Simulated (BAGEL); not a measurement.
**A workflow on CH6O2Si (SMILES C[SiH](O)O)**

Wanted: the energy (HF/cc-pVDZ), then a single-point energy (NEVPT2(2,2)/cc-pVDZ) of CH6O2Si. 

The results are computed with BAGEL 1.2.2.

2 further runs of the same task are left out: 2 set aside as unsound or not needed.

### 1 The structure to begin with

CH6O2Si has 10 atoms, charge 0, and is taken as a singlet. As SMILES, `C[SiH](O)O`. The C1–Si2 distance was set to 3.519 Å, away from the relaxed value. At this shape a bond of the SMILES string is far longer than usual.

Bond lengths: Si2–O3 1.647 Å, Si2–O4 1.646 Å, C1–H5 1.093 Å, C1–H6 1.093 Å, C1–H7 1.092 Å, Si2–H8 1.484 Å, O3–H9 0.958 Å, O4–H10 0.958 Å. Angles: O3–Si2–O4 112.2°, Si2–O3–H9 117.2°, O3–Si2–H8 110.8°, O4–Si2–H8 103.1°, Si2–O4–H10 117.6°, H5–C1–H6 107.7°, H5–C1–H7 108.3°, H6–C1–H7 108.3°.

### 2 The energy at HF/cc-pVDZ (density fitting with svp-jkfit) (run 1)

Input file input.json:

```json
{ "bagel": [

{
  "title": "molecule",
  "basis": "cc-pvdz.json",
  "df_basis": "svp-jkfit",
  "angstrom": true,
  "geometry": [
    { "atom": "C", "xyz": [      -2.922481,       0.498823,      -0.464286 ] },
    { "atom": "Si", "xyz": [       0.517500,       0.180000,       0.206800 ] },
    { "atom": "O", "xyz": [       0.650400,      -1.156000,       1.160800 ] },
    { "atom": "O", "xyz": [       1.425000,       0.058500,      -1.161600 ] },
    { "atom": "H", "xyz": [      -3.310581,      -0.398777,      -0.953486 ] },
    { "atom": "H", "xyz": [      -3.482881,       0.640123,       0.462914 ] },
    { "atom": "H", "xyz": [      -3.113881,       1.354823,      -1.115286 ] },
    { "atom": "H", "xyz": [       1.088600,       1.369900,       0.884700 ] },
    { "atom": "H", "xyz": [       1.521500,      -1.366900,       1.499800 ] },
    { "atom": "H", "xyz": [       1.192100,      -0.627600,      -1.788900 ] }
  ]
},

{ "title": "hf" },

{ "title": "print", "file": "orbitals.molden", "orbitals": true }

]}
```

The basis set cc-pVDZ is read from a file made from the Basis Set Exchange's data (not shown).

Launch:

```bash
BAGEL_NUM_THREADS=1 BAGEL input.json > input.out
```

Standard output:

```text
* using 1 threads per process

  ===============================================================
  ===============================================================

  *** Geometry ***

  { "atom" : "C", "xyz" : [     -5.522689,      0.942639,     -0.877373 ] },
  { "atom" : "Si", "xyz" : [      0.977933,      0.340151,      0.390795 ] },
  { "atom" : "O", "xyz" : [      1.229078,     -2.184523,      2.193594 ] },
  { "atom" : "O", "xyz" : [      2.692860,      0.110549,     -2.195106 ] },
  { "atom" : "H", "xyz" : [     -6.256091,     -0.753579,     -1.801827 ] },
  { "atom" : "H", "xyz" : [     -6.581691,      1.209657,      0.874781 ] },
  { "atom" : "H", "xyz" : [     -5.884382,      2.560244,     -2.107585 ] },
  { "atom" : "H", "xyz" : [      2.057156,      2.588736,      1.671841 ] },
  { "atom" : "H", "xyz" : [      2.875218,     -2.583067,      2.834211 ] },
  { "atom" : "H", "xyz" : [      2.252743,     -1.185992,     -3.380531 ] },

  Number of auxiliary basis functions:      465

  Since a DF basis is specified, we compute 2- and 3-index integrals:
    o Being stored without compression. Storage requirement is 0.030 GB

  Number of basis functions:       90
  Number of electrons      :       42

    * METHOD: MOLECULE                             0.37

  *** RHF ***

  === Nuclear Repulsion ===
   159.1734400416

      * DIIS with orbital gradients will be used.

  === RHF iteration (cc-pvdz.json) ===
      0       -479.50580605          0.02132679           0.09
      1       -479.73359093          0.01666708           0.09
      2       -479.92743181          0.00196703           0.09
      3       -479.93140446          0.00127110           0.09
      4       -479.93268775          0.00022372           0.10
      5       -479.93279771          0.00014539           0.09
      6       -479.93281922          0.00005195           0.09
      7       -479.93282262          0.00000768           0.09
      8       -479.93282268          0.00000371           0.09
      9       -479.93282270          0.00000120           0.09
     10       -479.93282270          0.00000021           0.09
     11       -479.93282270          0.00000009           0.09
     12       -479.93282270          0.00000002           0.09
     13       -479.93282270          0.00000001           0.09
    * SCF iteration converged.

    * Permanent dipole moment:
           (   -0.617210,     0.383357,     0.048378) a.u.

    * METHOD: HF                                   1.52

    * METHOD: PRINT                                0.04

  ===============================================================
```

Run time: 2.1 s. Hardware: 1 thread of Arm Neoverse N1, shared host; peak memory 0.15 GiB.

### 3 A single-point energy at NEVPT2(2,2)/cc-pVDZ (density fitting with svp-jkfit) (run 2)

Input file nevpt2.json:

```json
{ "bagel": [

{
  "title": "molecule",
  "basis": "cc-pvdz.json",
  "df_basis": "svp-jkfit",
  "angstrom": true,
  "geometry": [
    { "atom": "C", "xyz": [   -2.922481,    0.498823,   -0.464286 ] },
    { "atom": "Si", "xyz": [    0.517500,    0.180000,    0.206800 ] },
    { "atom": "O", "xyz": [    0.650400,   -1.156000,    1.160800 ] },
    { "atom": "O", "xyz": [    1.425000,    0.058500,   -1.161600 ] },
    { "atom": "H", "xyz": [   -3.310581,   -0.398777,   -0.953486 ] },
    { "atom": "H", "xyz": [   -3.482881,    0.640123,    0.462914 ] },
    { "atom": "H", "xyz": [   -3.113881,    1.354823,   -1.115286 ] },
    { "atom": "H", "xyz": [    1.088600,    1.369900,    0.884700 ] },
    { "atom": "H", "xyz": [    1.521500,   -1.366900,    1.499800 ] },
    { "atom": "H", "xyz": [    1.192100,   -0.627600,   -1.788900 ] }
  ]
},
{ "title": "hf" },
{ "title": "nevpt2", "nstate": 1, "nact": 2, "nclosed": 20, "active": [21, 22], "maxiter": 200, "natocc": true, "ncore": 8 },
{ "title": "print", "file": "orbitals.molden", "orbitals": true }

]}
```

The basis set cc-pVDZ is read from a file made from the Basis Set Exchange's data (not shown).

Launch:

```bash
BAGEL_NUM_THREADS=1 BAGEL nevpt2.json > nevpt2.out
```

Standard output:

```text
* using 1 threads per process

  ===============================================================
  ===============================================================

  *** Geometry ***

  { "atom" : "C", "xyz" : [     -5.522689,      0.942639,     -0.877373 ] },
  { "atom" : "Si", "xyz" : [      0.977933,      0.340151,      0.390795 ] },
  { "atom" : "O", "xyz" : [      1.229078,     -2.184523,      2.193594 ] },
[... 6 lines of this table left out ...]
  { "atom" : "H", "xyz" : [      2.252743,     -1.185992,     -3.380531 ] },

  Number of auxiliary basis functions:      465

  Since a DF basis is specified, we compute 2- and 3-index integrals:
    o Being stored without compression. Storage requirement is 0.030 GB

  Number of basis functions:       90
  Number of electrons      :       42

    * METHOD: MOLECULE                             0.37

  *** RHF ***

[... 11 lines left out ...]
    * SCF iteration converged.
[... 1 line left out ...]
    * Permanent dipole moment:
[... 22 lines left out ...]
      0  0      -479.98996149     4.55e-03      0.03

      1  0      -480.00798311     5.10e-04      0.51
[... 15 lines of this table left out ...]
      9  0      -480.00815808     3.63e-09      0.39

    * Second-order optimization converged. *

     guess   0:   closed 1.                   open ..

  === FCI iteration ===

      0  0      -479.92380407     7.81e-02      0.00
      1  0      -480.00704493     9.60e-03      0.00
      2  0 *    -480.00815808     3.00e-16      0.00

     * ci vector, state   0, <S^2> = 0.0000
       2.     0.8794312181
       .2    -0.4760259789

  === DF-NEVPT2 calculation ===

    * 3-index integral transformation done
    * assembly done

      NEVPT2 correlation energy:   -0.5894556509      0.35

          (+0)     -0.5206278664
          (+0)'    -0.0109520492
          (+1)     -0.0165974576
          (+1)'    -0.0000000000
          (+2)     -0.0002483400
          (-1)     -0.0401740691
          (-1)'     0.0000000000
          (-2)     -0.0008558685

      NEVPT2 total energy:       -480.5976137300

    * METHOD: NEVPT2                               5.10

    * METHOD: PRINT                                0.04

  ===============================================================
```

Run time: 7.2 s. Hardware: 1 thread of Arm Neoverse N1, shared host; peak memory 0.15 GiB.

### 4 What came out

| quantity | value |
| --- | --- |
| run 1, HF/cc-pVDZ: total energy | -479.93282 Eh |
| run 1, HF/cc-pVDZ: dipole moment | 1.85 D |
| run 1, HF/cc-pVDZ: HOMO energy | -7.33 eV |
| run 1, HF/cc-pVDZ: LUMO energy | 0.52 eV |
| run 1, HF/cc-pVDZ: HOMO–LUMO gap | 7.85 eV |
| run 2, NEVPT2(2,2)/cc-pVDZ: total energy | -480.59761 Eh |

**Reading.** One bond (run 1, HF/cc-pVDZ) is far stretched, which a spin-restricted single reference describes badly; a broken-symmetry solution may lie lower.
